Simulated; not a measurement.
# Monolayer of SiS2, 3 atoms, biaxial strain +2.0 %

What do PBEsol, HSE06 and r²SCAN give for the perfect crystal in this cell, and at what cost?

Method: density functional theory, PAW datasets, plane waves.

**1. The system as built**

3 atoms (1 Si, 2 S); a = 3.330 Å, b = 3.330 Å, c = 18.000 Å, α = 90.00°, β = 90.00°, γ = 120.00°.

Steps to follow: (2) PBEsol relaxation at a 9×9×1 mesh, on 7 threads of Arm Neoverse-V2; (3) HSE06 single point at a 6×6×1 mesh, on 7 threads of Arm Neoverse-V2; (4) r²SCAN single point at a 6×6×1 mesh, on 7 threads of Arm Neoverse-V2.

As a file:

```cif
data_structure
_symmetry_space_group_name_H-M 'P 1'
_symmetry_Int_Tables_number 1
_cell_length_a 3.3296
_cell_length_b 3.3296
_cell_length_c 18.0000
_cell_angle_alpha 90.000
_cell_angle_beta 90.000
_cell_angle_gamma 120.000
_cell_volume 172.81
loop_
_atom_site_label
_atom_site_type_symbol
_atom_site_fract_x
_atom_site_fract_y
_atom_site_fract_z
_atom_site_occupancy
Si1 Si 0.00000 0.00000 0.50000 1
S1 S 0.33333 0.66667 0.57341 1
S2 S 0.66667 0.33333 0.42659 1
```

**2. Relaxation of the positions (PBEsol)**

Input file in.yaml:

```yaml
crystal:
  lattice:
    - [3.329571, 0.000000, 0.000000]
    - [-1.664785, 2.883492, 0.000000]
    - [0.000000, 0.000000, 18.000000]
  atoms:
    - { symbol: Si, position: [0.000000, 0.000000, 0.500000] }
    - { symbol: S, position: [0.333333, 0.666667, 0.573410] }
    - { symbol: S, position: [0.666667, 0.333333, 0.426590] }
kpoints:
  mp_grid: { grid: [9, 9, 1] }
hamiltonian:
  xc: pbesol
scf:
  occupations: { method: fermi_dirac, width: 0.01 }
relax:
  f_tol: 0.03
  max_steps: 80
  escape_saddle: false
  adjacent_minimum: "off"
output:
  forces: true
  eigenvalues: true
  populations: true
```

Command:

```
$ dft run in.yaml --threads 7 --pin off --max-ram 13300MiB --runs-dir r --events-out ev --progress --plain
```

From the report of the run (the log itself wasn't saved):

| item | value |
| --- | --- |
| plane waves | 3421 |
| k points | 12 |
| bands | 12 |
| electrons | 16 |
| SCF iterations of the last step | 2 |
| free energy (eV) | -2393.1706 |
| E at zero smearing (eV) | -2393.1706 |
| Fermi energy (eV) | -1.932 |
| largest force (eV/Å) | 0.015 on atom 2 |

Wall time 1.3 s (7 threads of Arm Neoverse-V2, shared host); peak memory 0.6 GiB.

Step by step:

| accepted step | energy change (eV) | largest force component (eV/Å) | SCF cycles |
| --- | --- | --- | --- |
| 1 | 0.000 | 0.235 | 6 |
| 2 | -0.004 | 0.015 | 5 |
| 3 | -0.004 | 0.015 | 2 |

At a 9×9×1 mesh the filled levels end at -2.678 eV and the empty ones begin at -1.187 eV, a spacing of 1.49 eV.

The top filled level lies 6.65 eV and the lowest empty level 5.16 eV below the vacuum level.

**3. HSE06 on the final geometry**

Input file in.yaml:

```yaml
crystal:
  lattice:
    - [3.329570, 0.000000, 0.000000]
    - [-1.664785, 2.883493, 0.000000]
    - [0.000000, 0.000000, 18.000000]
  atoms:
    - { symbol: Si, position: [0.000000, 0.000000, 0.500000] }
    - { symbol: S, position: [0.333333, 0.666667, 0.572469] }
    - { symbol: S, position: [0.666667, 0.333333, 0.427531] }
kpoints:
  mp_grid: { grid: [6, 6, 1] }
hamiltonian:
  xc: hse06
scf:
  occupations: { method: fermi_dirac, width: 0.01 }
output:
  forces: true
  eigenvalues: true
  populations: true
  eigenstates: { kpoints: [[0, 0, 0]], e_range: [-4.0, 4.0], localisation: true }
```

Command:

```
$ dft run in.yaml --threads 7 --pin off --max-ram 13300MiB --runs-dir r --events-out ev --progress --plain
```

Only the run's report was kept, not its log:

| item | value |
| --- | --- |
| plane waves | 3421 |
| k points | 7 |
| bands | 12 |
| electrons | 16 |
| SCF iterations | 15 |
| outer exchange loops | 2 |
| free energy (eV) | -2443.1581 |
| E at zero smearing (eV) | -2443.1581 |
| Fermi energy (eV) | -2.073 |
| largest force (eV/Å) | 0.244 on atom 2 |

Run time: 7.9 s. Hardware: 7 threads of Arm Neoverse-V2, shared host; peak memory 1.7 GiB.

Top filled level -3.243 eV, lowest empty level -0.909 eV: 2.33 eV apart at a 6×6×1 mesh.

The largest force by HSE06 is 0.24 eV/Å, on S2: the geometry is not this level's minimum.

Planar mean of the electrostatic potential energy along c, from the vacuum level:

z (Å), v (eV) and a bar:
```
     0.00       0.00 ##############################
     0.29       0.00 ##############################
     0.58       0.00 ##############################
     0.86       0.00 ##############################
     1.15       0.00 ##############################
     1.58       0.00 ##############################
     1.87       0.00 ##############################
     2.16       0.00 ##############################
     2.45       0.00 ##############################
     2.74       0.00 ##############################
     3.02       0.00 ##############################
     3.31       0.00 ##############################
     3.60       0.00 ##############################
     3.89       0.00 ##############################
     4.18       0.00 ##############################
     4.61       0.00 ##############################
     4.90      -0.01 ##############################
     5.18      -0.02 ##############################
     5.47      -0.04 ##############################
     5.76      -0.11 ##############################
     6.05      -0.26 ##############################
     6.34      -0.66 #############################
     6.62      -1.66 ###########################
     6.91      -4.21 #######################
     7.20      -8.96 ##############
     7.63     -12.89 #######
     7.92     -13.57 ######
     8.21     -13.24 #######
     8.50     -13.89 ######
     8.78     -16.41 #
     9.07     -17.17 
     9.36     -15.13 ####
     9.65     -13.23 #######
     9.94     -13.53 ######
    10.22     -13.34 #######
    10.66     -10.92 ###########
    10.94      -6.50 ###################
    11.23      -2.62 #########################
    11.52      -1.05 ############################
    11.81      -0.42 #############################
    12.10      -0.17 ##############################
    12.38      -0.07 ##############################
    12.67      -0.03 ##############################
    12.96      -0.01 ##############################
    13.25       0.00 ##############################
    13.68       0.00 ##############################
    13.97       0.00 ##############################
    14.26       0.00 ##############################
    14.54       0.00 ##############################
    14.83       0.00 ##############################
    15.12       0.00 ##############################
    15.41       0.00 ##############################
    15.70       0.00 ##############################
    15.98       0.00 ##############################
    16.27       0.00 ##############################
    16.70       0.00 ##############################
    16.99       0.00 ##############################
    17.28       0.00 ##############################
    17.57       0.00 ##############################
    17.86       0.00 ##############################
```

The top filled level lies 7.23 eV and the lowest empty level 4.90 eV below the vacuum level.

**4. Single point with r²SCAN**

Changes to in.yaml since step 3:

```diff
@@ -12,3 +12,3 @@
 hamiltonian:
-  xc: hse06
+  xc: r2scan
 scf:
```

Command:

```
$ dft run in.yaml --threads 7 --pin off --max-ram 13300MiB --runs-dir r --events-out ev --progress --plain
```

Only the run's report was kept, not its log:

| item | value |
| --- | --- |
| plane waves | 4325 |
| k points | 7 |
| bands | 12 |
| electrons | 16 |
| SCF iterations | 7 |
| free energy (eV) | -2452.5309 |
| E at zero smearing (eV) | -2452.5309 |
| Fermi energy (eV) | -1.995 |
| largest force (eV/Å) | 0.055 on atom 2 |

Wall time 0.9 s (7 threads of Arm Neoverse-V2, shared host); peak memory 0.84 GiB.

Spacing of the frontier levels at a 6×6×1 mesh: 1.84 eV (-2.917 to -1.081 eV).

Forces by r²SCAN reach 0.06 eV/Å at most on these atoms (on S2).

The top filled level lies 6.92 eV and the lowest empty level 5.08 eV below the vacuum level.

**5. Results**

```
             level                   time  k points  top filled to lowest empty (eV)  top filled below vacuum (eV)  energy (eV/atom)
PBEsol, relaxation  1.3 s (7 CPU threads)     9×9×1                             1.49                          6.65         -797.7235
             HSE06  7.9 s (7 CPU threads)     6×6×1                             2.33                          7.23         -814.3860
            r²SCAN  0.9 s (7 CPU threads)     6×6×1                             1.84                          6.92         -817.5103
```

| quantity | value |
| --- | --- |
| relaxation | 3 recorded steps, 0.00 eV gained |
| largest shift | 0.02 Å (S2 and others alike) |

**Reading.** The relaxation lowers the energy by 0.00 eV; the largest shift is 0.02 Å (S2 and others alike). At the same k points, r²SCAN gives a spacing 0.50 eV smaller than the 2.33 eV of HSE06. The relaxation ran on other k points, so part of any difference from the later rows can come from the mesh.
